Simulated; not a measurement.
# InAs (Cmcm): the structure under pressure, part 2 of 4

The task, for InAs (Cmcm): follow the structure under pressure.

DFT PBE, scalar-relativistic, plane waves, PAW.

### 3 Cell and atoms relaxed at 14 GPa

It takes the final geometry of step 2.

input.yaml

```yaml
crystal:
  lattice:
    - [2.6808674185, -2.7680397109, 0.0]
    - [2.6808674185, 2.7680397109, 0.0]
    - [0.0, 0.0, 5.1621635441]
  atoms:
    - { symbol: In, position: [0.3267083727, 0.6732916273, 0.25] }
    - { symbol: In, position: [0.6732916273, 0.3267083727, 0.75] }
    - { symbol: As, position: [0.821088853, 0.178911147, 0.25] }
    - { symbol: As, position: [0.178911147, 0.821088853, 0.75] }
scf:
  occupations: { method: gaussian, width: 0.1 }
output:
  forces: true
  stress: true
  eigenvalues: true
hamiltonian:
  xc: pbe
basis:
  ecutwfc: 500
kpoints:
  mp_grid: { grid: [14, 14, 12] }
relax:
  f_tol: 0.005
  max_steps: 60
  cell: { stress_tol: 0.05, p_target: 14 }
```

Run with:

```sh
$ dft run input.yaml --threads 2 --pin off --max-ram 6144MiB --backend cpu --events-out ev --progress --plain --runs-dir out
```

The program printed:

```text
Warning: RAYON_NUM_THREADS=2 ignored (pool sized by the plan → 2); use --threads N
Engine: dft, aarch64-unknown-linux-gnu
Pseudopotentials: kind: paw
Pseudopotential: In, paw, valence charge 13, recommended cutoff 420 eV (normal), In.paw
Pseudopotential: As, paw, valence charge 15, recommended cutoff 420 eV (normal), As.paw
Functional definition: PBE
  parameter kappa = 0.804
  parameter beta = 0.06672455060314922
  exchange = pbe_x(kappa = kappa, mu = beta*pi^2/3)
  correlation = pbe_c(beta = beta)
Crystal: 4 atoms, lattice volume = 76.614 Å³
Basis set: ecut = 500 eV, 1933 PW (Γ), exchange–correlation on 60×60×80 points (8 copies of the dense FFT grid, shifted against one another)
Bands: 34, of which v1, the nominal top of the filled ones, is band 28 counted from 1 (27 counted from 0)
Symmetry: 8 space group operations
Space group: Cmcm (ITA 63), of the structure as read, at distance tolerance 4.2e-5 Å
k-points: 399 of 2352
Non-local potential: In, projectors of the file, l = 0: 2, l = 1: 2, l = 2: 2, l = 3: 2
Non-local potential: As, projectors of the file, l = 0: 2, l = 1: 2, l = 2: 3, l = 3: 1
PAW form: soft (Blöchl's): semilocal exchange-correlation on the pseudo side does not see the compensation charge
PAW one-centre angular grid: In, 590 points (default); XC on 64 Gauss nodes
PAW one-centre angular grid: As, 590 points (default); XC on 64 Gauss nodes
Initial density: superposition of atomic densities (neutral atoms: chi_scale 0, normalization atom), corrected by the library's trained network
Initial wavefunctions: pseudopotential atomic-orbital guess
Functional: x = pbe(κ = 0.804, μ = 0.2195149727645171), c = pbe(β = 0.06672455060314922)
SCF iter   1: F=—  HF=-20907.155761 eV  |F-HF|=—  |Δ(HF+E_count)|=         —  Δρ=1.71e-3  dr2=2.58e-3  ethr=1.77e-3  ⟨swp⟩=6.6  Hψ=57191  notcnv=0  defer=4
preconditioner: auto → Kerker (q_TF=auto, 2.589 Å⁻¹)  [metal: Δε(μ)=0.034 eV  Ē_g=14.675 eV  σ=0.100 eV  W_gap=0.19  n_scr=24 (ndim 8)  ℏωp=25.5 eV  f_vac=0.000  D(μ)=1.36/eV (n_scr^D=6)]
SCF iter   2: F=—  HF=-20907.153686 eV  |F-HF|=—  |Δ(HF+E_count)|=   2.08e-3  Δρ=1.19e-3  dr2=1.16e-3  ethr=4.61e-6  ⟨swp⟩=2.3  Hψ=25866  notcnv=0  defer=5
SCF iter   3: F=—  HF=-20907.153690 eV  |F-HF|=—  |Δ(HF+E_count)|=   4.04e-6  Δρ=4.79e-4  dr2=1.42e-4  ethr=2.07e-6  ⟨swp⟩=2.0  Hψ=24232  notcnv=0  defer=5
SCF iter   4: F=—  HF=-20907.153568 eV  |F-HF|=—  |Δ(HF+E_count)|=   1.22e-4  Δρ=2.86e-4  dr2=3.85e-5  ethr=2.54e-7  ⟨swp⟩=2.0  Hψ=23483  notcnv=0  defer=5
SCF iter   5: F=—  HF=-20907.153562 eV  |F-HF|=—  |Δ(HF+E_count)|=   5.77e-6  Δρ=1.22e-4  dr2=6.96e-6  ethr=6.87e-8  ⟨swp⟩=2.0  Hψ=17160  notcnv=0  defer=5
SCF iter   6: F=—  HF=-20907.153561 eV  |F-HF|=—  |Δ(HF+E_count)|=   1.10e-6  Δρ=2.32e-5  dr2=4.02e-7  ethr=1.24e-8  ⟨swp⟩=2.0  Hψ=24227  notcnv=0  defer=5
SCF iter   7: F=-20907.153561 eV  HF=-20907.153561 eV  |F-HF|=9.00e-8  |Δ(HF+E_count)|=   6.71e-8  Δρ=1.24e-5  dr2=9.33e-8  ethr=1.79e-10  ⟨swp⟩=7.6  Hψ=57444  notcnv=0
SCF 1 converged in 7 iterations: F = -20907.153561 eV  dr2 = 9.33e-8
relax step   1: F+E_penalty+E_count = -20907.15356093 eV  Δ(F+E_penalty+E_count) = +0.000e0 eV  max|allowed force component| = 1.056e-3 eV/Å  Δτ_max = 0.0000 Å  P = +20.002 GPa  Ω = 76.614 Å³  (7 SCF iters, dr2 threshold 1.00e-7 eV, accepted)
Crystal: 4 atoms, lattice volume = 86.325 Å³
Basis set: ecut = 500 eV, 2215 PW (Γ), exchange–correlation on 60×60×80 points (8 copies of the dense FFT grid, shifted against one another)
Initial density: handed on by an earlier stage of this run
Initial wavefunctions: those handed on with the density
iter 1 solved again at ethr=5.42e-5 eV; its pass at ethr=3.10e-3 eV (dr2=3.03e-2 eV) is discarded
SCF iter   1: F=—  HF=-20907.928398 eV  |F-HF|=—  |Δ(HF+E_count)|=         —  Δρ=7.28e-3  dr2=3.05e-2  ethr=5.42e-5  ⟨swp⟩=1.4  Hψ=78229  notcnv=0
preconditioner: auto → Kerker (q_TF=auto, 2.538 Å⁻¹)  [metal: Δε(μ)=0.005 eV  Ē_g=14.165 eV  σ=0.100 eV  W_gap=0.03  n_scr=24 (ndim 8)  ℏωp=24.0 eV  f_vac=0.000  D(μ)=1.87/eV (n_scr^D=14)]
SCF iter   2: F=—  HF=-20907.922688 eV  |F-HF|=—  |Δ(HF+E_count)|=   5.71e-3  Δρ=3.98e-3  dr2=9.36e-3  ethr=5.42e-5  ⟨swp⟩=1.9  Hψ=20181  notcnv=0
SCF iter   3: F=—  HF=-20907.921760 eV  |F-HF|=—  |Δ(HF+E_count)|=   9.28e-4  Δρ=6.90e-4  dr2=4.06e-4  ethr=1.67e-5  ⟨swp⟩=3.0  Hψ=25014  notcnv=0
SCF iter   4: F=—  HF=-20907.921872 eV  |F-HF|=—  |Δ(HF+E_count)|=   1.12e-4  Δρ=2.38e-4  dr2=4.70e-5  ethr=7.24e-7  ⟨swp⟩=2.0  Hψ=24779  notcnv=0
SCF iter   5: F=—  HF=-20907.921857 eV  |F-HF|=—  |Δ(HF+E_count)|=   1.48e-5  Δρ=8.70e-5  dr2=8.06e-6  ethr=8.39e-8  ⟨swp⟩=2.0  Hψ=24773  notcnv=0
SCF iter   6: F=—  HF=-20907.921860 eV  |F-HF|=—  |Δ(HF+E_count)|=   3.20e-6  Δρ=3.09e-5  dr2=9.92e-7  ethr=1.44e-8  ⟨swp⟩=2.0  Hψ=24781  notcnv=0
SCF iter   7: F=-20907.921861 eV  HF=-20907.921861 eV  |F-HF|=1.46e-8  |Δ(HF+E_count)|=   5.13e-7  Δρ=7.65e-6  dr2=6.40e-8  ethr=7.14e-10  ⟨swp⟩=5.1  Hψ=58445  notcnv=0
SCF 2 converged in 7 iterations: F = -20907.921861 eV  dr2 = 6.40e-8
relax step   2: F+E_penalty+E_count = -20907.92186076 eV  Δ(F+E_penalty+E_count) = -7.683e-1 eV  max|allowed force component| = 4.805e-2 eV/Å  Δτ_max = 0.0886 Å  P = +6.595 GPa  Ω = 86.325 Å³  energy of the carried Pulay correction = -8.060e-4 eV  (7 SCF iters, dr2 threshold 4.00e-7 eV, rejected (line search))
Crystal: 4 atoms, lattice volume = 80.746 Å³
Basis set: ecut = 500 eV, 2017 PW (Γ), exchange–correlation on 60×60×80 points (8 copies of the dense FFT grid, shifted against one another)
iter 1 solved again at ethr=1.29e-5 eV; its pass at ethr=3.10e-3 eV (dr2=7.23e-3 eV) is discarded
SCF iter   1: F=—  HF=-20907.582162 eV  |F-HF|=—  |Δ(HF+E_count)|=         —  Δρ=3.72e-3  dr2=7.22e-3  ethr=1.29e-5  ⟨swp⟩=2.0  Hψ=69980  notcnv=0
preconditioner: auto → Kerker (q_TF=auto, 2.567 Å⁻¹)  [metal: Δε(μ)=0.015 eV  Ē_g=14.430 eV  σ=0.100 eV  W_gap=0.09  n_scr=24 (ndim 8)  ℏωp=24.8 eV  f_vac=0.000  D(μ)=1.53/eV (n_scr^D=6)]
SCF iter   2: F=—  HF=-20907.580812 eV  |F-HF|=—  |Δ(HF+E_count)|=   1.35e-3  Δρ=2.07e-3  dr2=2.35e-3  ethr=1.29e-5  ⟨swp⟩=1.0  Hψ=13584  notcnv=0
SCF iter   3: F=—  HF=-20907.580515 eV  |F-HF|=—  |Δ(HF+E_count)|=   2.98e-4  Δρ=3.46e-4  dr2=9.42e-5  ethr=4.20e-6  ⟨swp⟩=3.0  Hψ=25029  notcnv=0
SCF iter   4: F=—  HF=-20907.580530 eV  |F-HF|=—  |Δ(HF+E_count)|=   1.50e-5  Δρ=1.50e-4  dr2=1.62e-5  ethr=1.68e-7  ⟨swp⟩=2.0  Hψ=24770  notcnv=0
SCF iter   5: F=—  HF=-20907.580530 eV  |F-HF|=—  |Δ(HF+E_count)|=   2.11e-7  Δρ=4.85e-5  dr2=2.19e-6  ethr=2.89e-8  ⟨swp⟩=2.0  Hψ=24447  notcnv=0
SCF iter   6: F=—  HF=-20907.580530 eV  |F-HF|=—  |Δ(HF+E_count)|=   2.71e-7  Δρ=1.57e-5  dr2=2.35e-7  ethr=3.91e-9  ⟨swp⟩=3.0  Hψ=25036  notcnv=0
SCF iter   7: F=—  HF=-20907.580530 eV  |F-HF|=—  |Δ(HF+E_count)|=   9.71e-8  Δρ=3.97e-6  dr2=1.35e-8  ethr=4.20e-10  ⟨swp⟩=2.9  Hψ=20680  notcnv=0
SCF iter   8: F=—  HF=-20907.580530 eV  |F-HF|=—  |Δ(HF+E_count)|=   4.10e-9  Δρ=9.23e-7  dr2=6.60e-10  ethr=2.40e-11  ⟨swp⟩=2.9  Hψ=21359  notcnv=0
SCF iter   9: F=-20907.580530 eV  HF=-20907.580530 eV  |F-HF|=1.46e-11  |Δ(HF+E_count)|=  2.55e-11  Δρ=2.60e-7  dr2=3.75e-11  ethr=1.00e-12  ⟨swp⟩=3.1  Hψ=58435  notcnv=0
SCF 3 converged in 9 iterations: F = -20907.580530 eV  dr2 = 3.75e-11
relax step   3: F+E_penalty+E_count = -20907.58052976 eV  Δ(F+E_penalty+E_count) = -4.270e-1 eV  max|allowed force component| = 1.795e-2 eV/Å  Δτ_max = 0.0433 Å  P = +13.327 GPa  Ω = 80.746 Å³  energy of the carried Pulay correction = -3.559e-4 eV  (9 SCF iters, accepted)
[... from here on, the SCF cycles and remarks between the steps are left out ...]
relax step   4: F+E_penalty+E_count = -20907.55058245 eV  Δ(F+E_penalty+E_count) = +2.995e-2 eV  max|allowed force component| = 1.839e-2 eV/Å  Δτ_max = 0.0015 Å  P = +13.869 GPa  Ω = 80.387 Å³  energy of the carried Pulay correction = -3.265e-4 eV  (4 SCF iters, dr2 threshold 4.00e-7 eV, accepted)
relax step   5: F+E_penalty+E_count = -20907.57190243 eV  Δ(F+E_penalty+E_count) = -2.132e-2 eV  max|allowed force component| = 4.409e-3 eV/Å  Δτ_max = 0.0551 Å  P = +13.883 GPa  Ω = 80.600 Å³  energy of the carried Pulay correction = -3.483e-4 eV  (6 SCF iters, dr2 threshold 4.00e-7 eV, accepted)
relax step   6: F+E_penalty+E_count = -20907.57441312 eV  Δ(F+E_penalty+E_count) = -2.511e-3 eV  max|allowed force component| = 7.106e-3 eV/Å  Δτ_max = 0.0382 Å  P = +14.060 GPa  Ω = 80.612 Å³  energy of the carried Pulay correction = -3.534e-4 eV  (6 SCF iters, dr2 threshold 4.00e-7 eV, accepted)
relax step   7: F+E_penalty+E_count = -20907.58839704 eV  Δ(F+E_penalty+E_count) = -1.398e-2 eV  max|allowed force component| = 1.949e-2 eV/Å  Δτ_max = 0.0359 Å  P = +14.016 GPa  Ω = 80.767 Å³  energy of the carried Pulay correction = -3.695e-4 eV  (6 SCF iters, dr2 threshold 8.33e-8 eV, accepted)
relax step   8: F+E_penalty+E_count = -20907.60926369 eV  Δ(F+E_penalty+E_count) = -2.087e-2 eV  max|allowed force component| = 1.851e-2 eV/Å  Δτ_max = 0.0625 Å  P = +13.952 GPa  Ω = 81.007 Å³  energy of the carried Pulay correction = -3.942e-4 eV  (7 SCF iters, dr2 threshold 7.48e-8 eV, rejected (line search))
relax step   9: F+E_penalty+E_count = -20907.59931312 eV  Δ(F+E_penalty+E_count) = -1.092e-2 eV  max|allowed force component| = 1.095e-2 eV/Å  Δτ_max = 0.0295 Å  P = +13.992 GPa  Ω = 80.886 Å³  energy of the carried Pulay correction = -3.805e-4 eV  (9 SCF iters, accepted)
relax step  10: F+E_penalty+E_count = -20907.61691085 eV  Δ(F+E_penalty+E_count) = -1.760e-2 eV  max|allowed force component| = 1.066e-1 eV/Å  Δτ_max = 0.0975 Å  P = +13.994 GPa  Ω = 81.110 Å³  energy of the carried Pulay correction = -4.028e-4 eV  (8 SCF iters, dr2 threshold 7.50e-9 eV, rejected (line search))
relax step  11: F+E_penalty+E_count = -20907.61095539 eV  Δ(F+E_penalty+E_count) = -1.164e-2 eV  max|allowed force component| = 9.040e-3 eV/Å  Δτ_max = 0.0475 Å  P = +13.995 GPa  Ω = 81.017 Å³  energy of the carried Pulay correction = -3.937e-4 eV  (9 SCF iters, accepted)
relax step  12: F+E_penalty+E_count = -20907.60803305 eV  Δ(F+E_penalty+E_count) = +2.922e-3 eV  max|allowed force component| = 1.537e-3 eV/Å  Δτ_max = 0.0108 Å  P = +14.001 GPa  Ω = 80.983 Å³  energy of the carried Pulay correction = -3.903e-4 eV  (6 SCF iters, dr2 threshold 5.11e-9 eV, accepted)
Initial wavefunctions: pseudopotential atomic-orbital guess (no wavefunctions were taken with the density)
iter 1 solved again at ethr=2.41e-7 eV; its pass at ethr=3.10e-3 eV (dr2=1.35e-4 eV) is discarded
SCF iter   1: F=—  HF=-20907.608560 eV  |F-HF|=—  |Δ(HF+E_count)|=         —  Δρ=6.30e-5  dr2=3.19e-7  ethr=2.41e-7  ⟨swp⟩=2.3  Hψ=84955  notcnv=0
SCF iter   2: F=—  HF=-20907.608581 eV  |F-HF|=—  |Δ(HF+E_count)|=   2.14e-5  Δρ=3.31e-5  dr2=1.02e-7  ethr=5.69e-10  ⟨swp⟩=2.2  Hψ=24012  notcnv=0
SCF iter   3: F=—  HF=-20907.608583 eV  |F-HF|=—  |Δ(HF+E_count)|=   2.26e-6  Δρ=6.68e-6  dr2=7.36e-9  ethr=1.81e-10  ⟨swp⟩=2.0  Hψ=20463  notcnv=0
SCF iter   4: F=—  HF=-20907.608583 eV  |F-HF|=—  |Δ(HF+E_count)|=   5.57e-8  Δρ=8.41e-7  dr2=3.84e-10  ethr=1.31e-11  ⟨swp⟩=2.0  Hψ=24783  notcnv=0
SCF iter   5: F=—  HF=-20907.608583 eV  |F-HF|=—  |Δ(HF+E_count)|=  5.17e-10  Δρ=4.75e-7  dr2=9.78e-11  ethr=1.00e-12  ⟨swp⟩=2.0  Hψ=24468  notcnv=0
SCF iter   6: F=-20907.608583 eV  HF=-20907.608583 eV  |F-HF|=1.09e-11  |Δ(HF+E_count)|=  5.31e-10  Δρ=8.34e-8  dr2=5.15e-12  ethr=1.00e-12  ⟨swp⟩=4.3  Hψ=45199  notcnv=0
SCF 13 converged in 6 iterations: F = -20907.608583 eV  dr2 = 5.15e-12
relax step  13: F+E_penalty+E_count = -20907.60858335 eV  Δ(F+E_penalty+E_count) = -5.503e-4 eV  max|allowed force component| = 1.486e-3 eV/Å  Δτ_max = 0.0000 Å  P = +14.007 GPa  Ω = 80.983 Å³  stress off target by 4.96e-2 GPa  SCF on the basis re-selected at this cell (its energy is not comparable with the rows above)  (6 SCF iters)
basis re-selected at this cell: Δ(F+E_penalty+E_count) = -5.503e-4 eV, ΔP = +0.006 GPa vs the last step (what re-selecting the basis moved, of the pressure what is left beyond the Pulay correction that the steps carried, after the strain that the cell walked since its last selection, with what the two solves' SCF thresholds leave and, on support functions, any second-order correction that the steps lacked; it is no measure of the basis error at this ecutwfc). This SCF's stress stands 4.96e-2 GPa from its target on what of the cell is left free (relax.cell.stress_tol is 5.00e-2 GPa) and its largest allowed force component is 1.49e-3 eV/Å (relax.f_tol is 5.00e-3 eV/Å): within both
SCF converged after 6 iterations
Free energy (F): -20907.608583 eV
Harris-Foulkes:  -20907.608583 eV  (|F-HF|=1.09e-11)
Internal energy: -20907.599108 eV  (E = F + TS)
E sigma→0 (E₀):  -20907.603846 eV
Entropy (-TS):   -0.009475 eV (-2.369 meV/atom)
Fermi energy:    12.470773 eV
--- Per-component energies (eV) ---
  E_band       = -382.482265
  E_kinetic    = 700.466594
  E_local      = -5083.884165  (includes V_loc(G=0)·N_el)
  E_nonlocal   = -606.660653
  E_hartree    = 2556.273246
  E_xc         = -593.379840
  E_vxc        = -363.035528  (∫ρ·V_xc dr)
  E_paw        = -11979.894851  (= ΣΔE_a)
  E_vpaw       = -141.915010  (= ΣTr[D̂ρ^β])
  E_aug_tail   = 0.000005  (compensation charges beyond the density's cutoff)
  E_ewald      = -5900.519443
  E_smearing   = -0.009475  (= −TS)
  E_closure    = 0.000000  (closes the sum)
  Σ components = -20907.608583   (vs F -20907.608583, Δ=0.00e0)
--- Forces (eV/Å), atoms counted from 1 ---
  atom   1  In     0.00000000    -0.00148617     0.00000000
  atom   2  In     0.00000000     0.00148617     0.00000000
  atom   3  As     0.00000000     0.00032751     0.00000000
  atom   4  As     0.00000000    -0.00032751     0.00000000
  max |Σ_I F_I| component: 5.42e-20 eV/Å
--- Stress (GPa, compression-positive) ---
       13.984216       0.000000       0.000000
        0.000000      13.987430       0.000000
        0.000000       0.000000      14.049607
  P = ⅓ Tr σ = 14.0071 GPa (140.071 kbar)
--- Band table (eV; the first three rows and the last of 399) ---
  k-point 0: bands = ["-22.8005", "-22.7995", "-22.7907", "-22.7893", "-22.7892", "-22.7853", "-22.7843", "-22.7816", "-22.7814", "-22.7804", "-2.5924", "-2.1630", "-2.1321", "-2.1223", "-2.1134", "-2.0982", "-2.0945", "-2.0715", "-1.9748", "-1.9674", "-0.8671", "2.7887", "6.7357", "9.5825", "9.6059", "9.6716", "12.0046", "12.2504", "12.3026", "12.9730", "16.1460", "19.2974", "19.6668", "19.7829"]
  k-point 1: bands = ["-22.8004", "-22.7995", "-22.7907", "-22.7895", "-22.7890", "-22.7854", "-22.7843", "-22.7816", "-22.7814", "-22.7804", "-2.5833", "-2.1626", "-2.1349", "-2.1205", "-2.1144", "-2.0998", "-2.0921", "-2.0714", "-1.9767", "-1.9698", "-0.8351", "2.6429", "6.8785", "9.6403", "9.6817", "9.7043", "11.7342", "11.9551", "12.2402", "13.5566", "16.1643", "19.3062", "19.3666", "19.7470"]
  k-point 2: bands = ["-22.8003", "-22.7994", "-22.7906", "-22.7896", "-22.7887", "-22.7856", "-22.7842", "-22.7818", "-22.7813", "-22.7804", "-2.5567", "-2.1611", "-2.1472", "-2.1157", "-2.1154", "-2.1042", "-2.0852", "-2.0708", "-1.9823", "-1.9764", "-0.7371", "2.2721", "7.2278", "9.7424", "9.8011", "9.9901", "11.0425", "11.8124", "12.0661", "14.4352", "16.2231", "18.8321", "19.1072", "19.3429"]
  k-point 398: bands = ["-22.7985", "-22.7985", "-22.7908", "-22.7908", "-22.7877", "-22.7877", "-22.7834", "-22.7834", "-22.7775", "-22.7775", "-2.4731", "-2.4731", "-2.1591", "-2.1591", "-2.0758", "-2.0758", "-2.0698", "-2.0698", "-1.9691", "-1.9691", "2.7115", "2.7115", "7.1426", "7.1426", "7.8912", "7.8912", "7.9417", "7.9417", "15.2231", "15.2231", "17.1623", "17.1623", "19.6016", "19.6016"]
--- Relaxed structure (12 steps of the walk, 9 accepted, 1 SCFs on fresh bases) ---
  F+E_penalty+E_count = -20907.60858335 eV   max|allowed force component| = 1.486e-3 eV/Å   (the final SCF, on the basis selected at the relaxed cell)
  cell:  # Å, volume = 80.9828 Å³
    - [2.7279768123204784, -2.746447532955029, 0.0]
    - [2.7279768123204784, 2.746447532955029, 0.0]
    - [0.0, 0.0, 5.4044445533858765]
  atoms:
    - { symbol: In, position: [0.2845429727389832, 0.7154570272610167, 0.24999999999999997] }
    - { symbol: In, position: [0.7154570272610167, 0.2845429727389832, 0.75] }
    - { symbol: As, position: [0.7823750849764255, 0.21762491502357434, 0.24999999999999997] }
    - { symbol: As, position: [0.21762491502357434, 0.7823750849764255, 0.75] }
```

Run time: 9.3 min. Hardware: 2 threads of Arm Neoverse V1, shared host; peak memory 1.1 GiB.

Step by step:

| step | E - E(step 1) (eV/cell) | largest force component (eV/Å) | pressure (GPa) | volume (Å³) |
| --- | --- | --- | --- | --- |
| 1 | 0.0000 | 0.0011 | 20.00 | 76.61 |
| 2 | -0.7683 | 0.0481 | 6.60 | 86.32 |
| 3 | -0.4270 | 0.0179 | 13.33 | 80.75 |
| 4 | -0.3970 | 0.0184 | 13.87 | 80.39 |
| 5 | -0.4183 | 0.0044 | 13.88 | 80.60 |
| 6 | -0.4209 | 0.0071 | 14.06 | 80.61 |
| 7 | -0.4348 | 0.0195 | 14.02 | 80.77 |
| 8 | -0.4557 | 0.0185 | 13.95 | 81.01 |
| 9 | -0.4458 | 0.0110 | 13.99 | 80.89 |
| 10 | -0.4634 | 0.1066 | 13.99 | 81.11 |
| 11 | -0.4574 | 0.0090 | 13.99 | 81.02 |
| 12 | -0.4545 | 0.0015 | 14.00 | 80.98 |
| 13 | -0.4550 | 0.0015 | 14.01 | 80.98 |

Step 1 is the start. Step 13 repeats the geometry before it on a plane-wave basis chosen anew for that cell, so its energy need not be comparable with the rows above. Steps 2, 8, 10 were tried and not accepted.

Lengths and angles in the start's conventional setting:

«Before» is this run's own start.

|  | before | after | change |
| --- | --- | --- | --- |
| a (Å) | 5.362 | 5.456 | +1.8 % |
| b (Å) | 5.536 | 5.493 | -0.8 % |
| c (Å) | 5.162 | 5.404 | +4.7 % |
| volume (Å³/atom) | 19.15 | 20.25 | +5.7 % |
| shortest distance (Å) | 2.681 | 2.727 | +1.7 % |
| space group (0.01 Å) | Cmcm | Cmcm | same |

The run keeps the 8 symmetry operations of the start, so it could not have lowered the symmetry.

(Continued in part 3 of 4.)
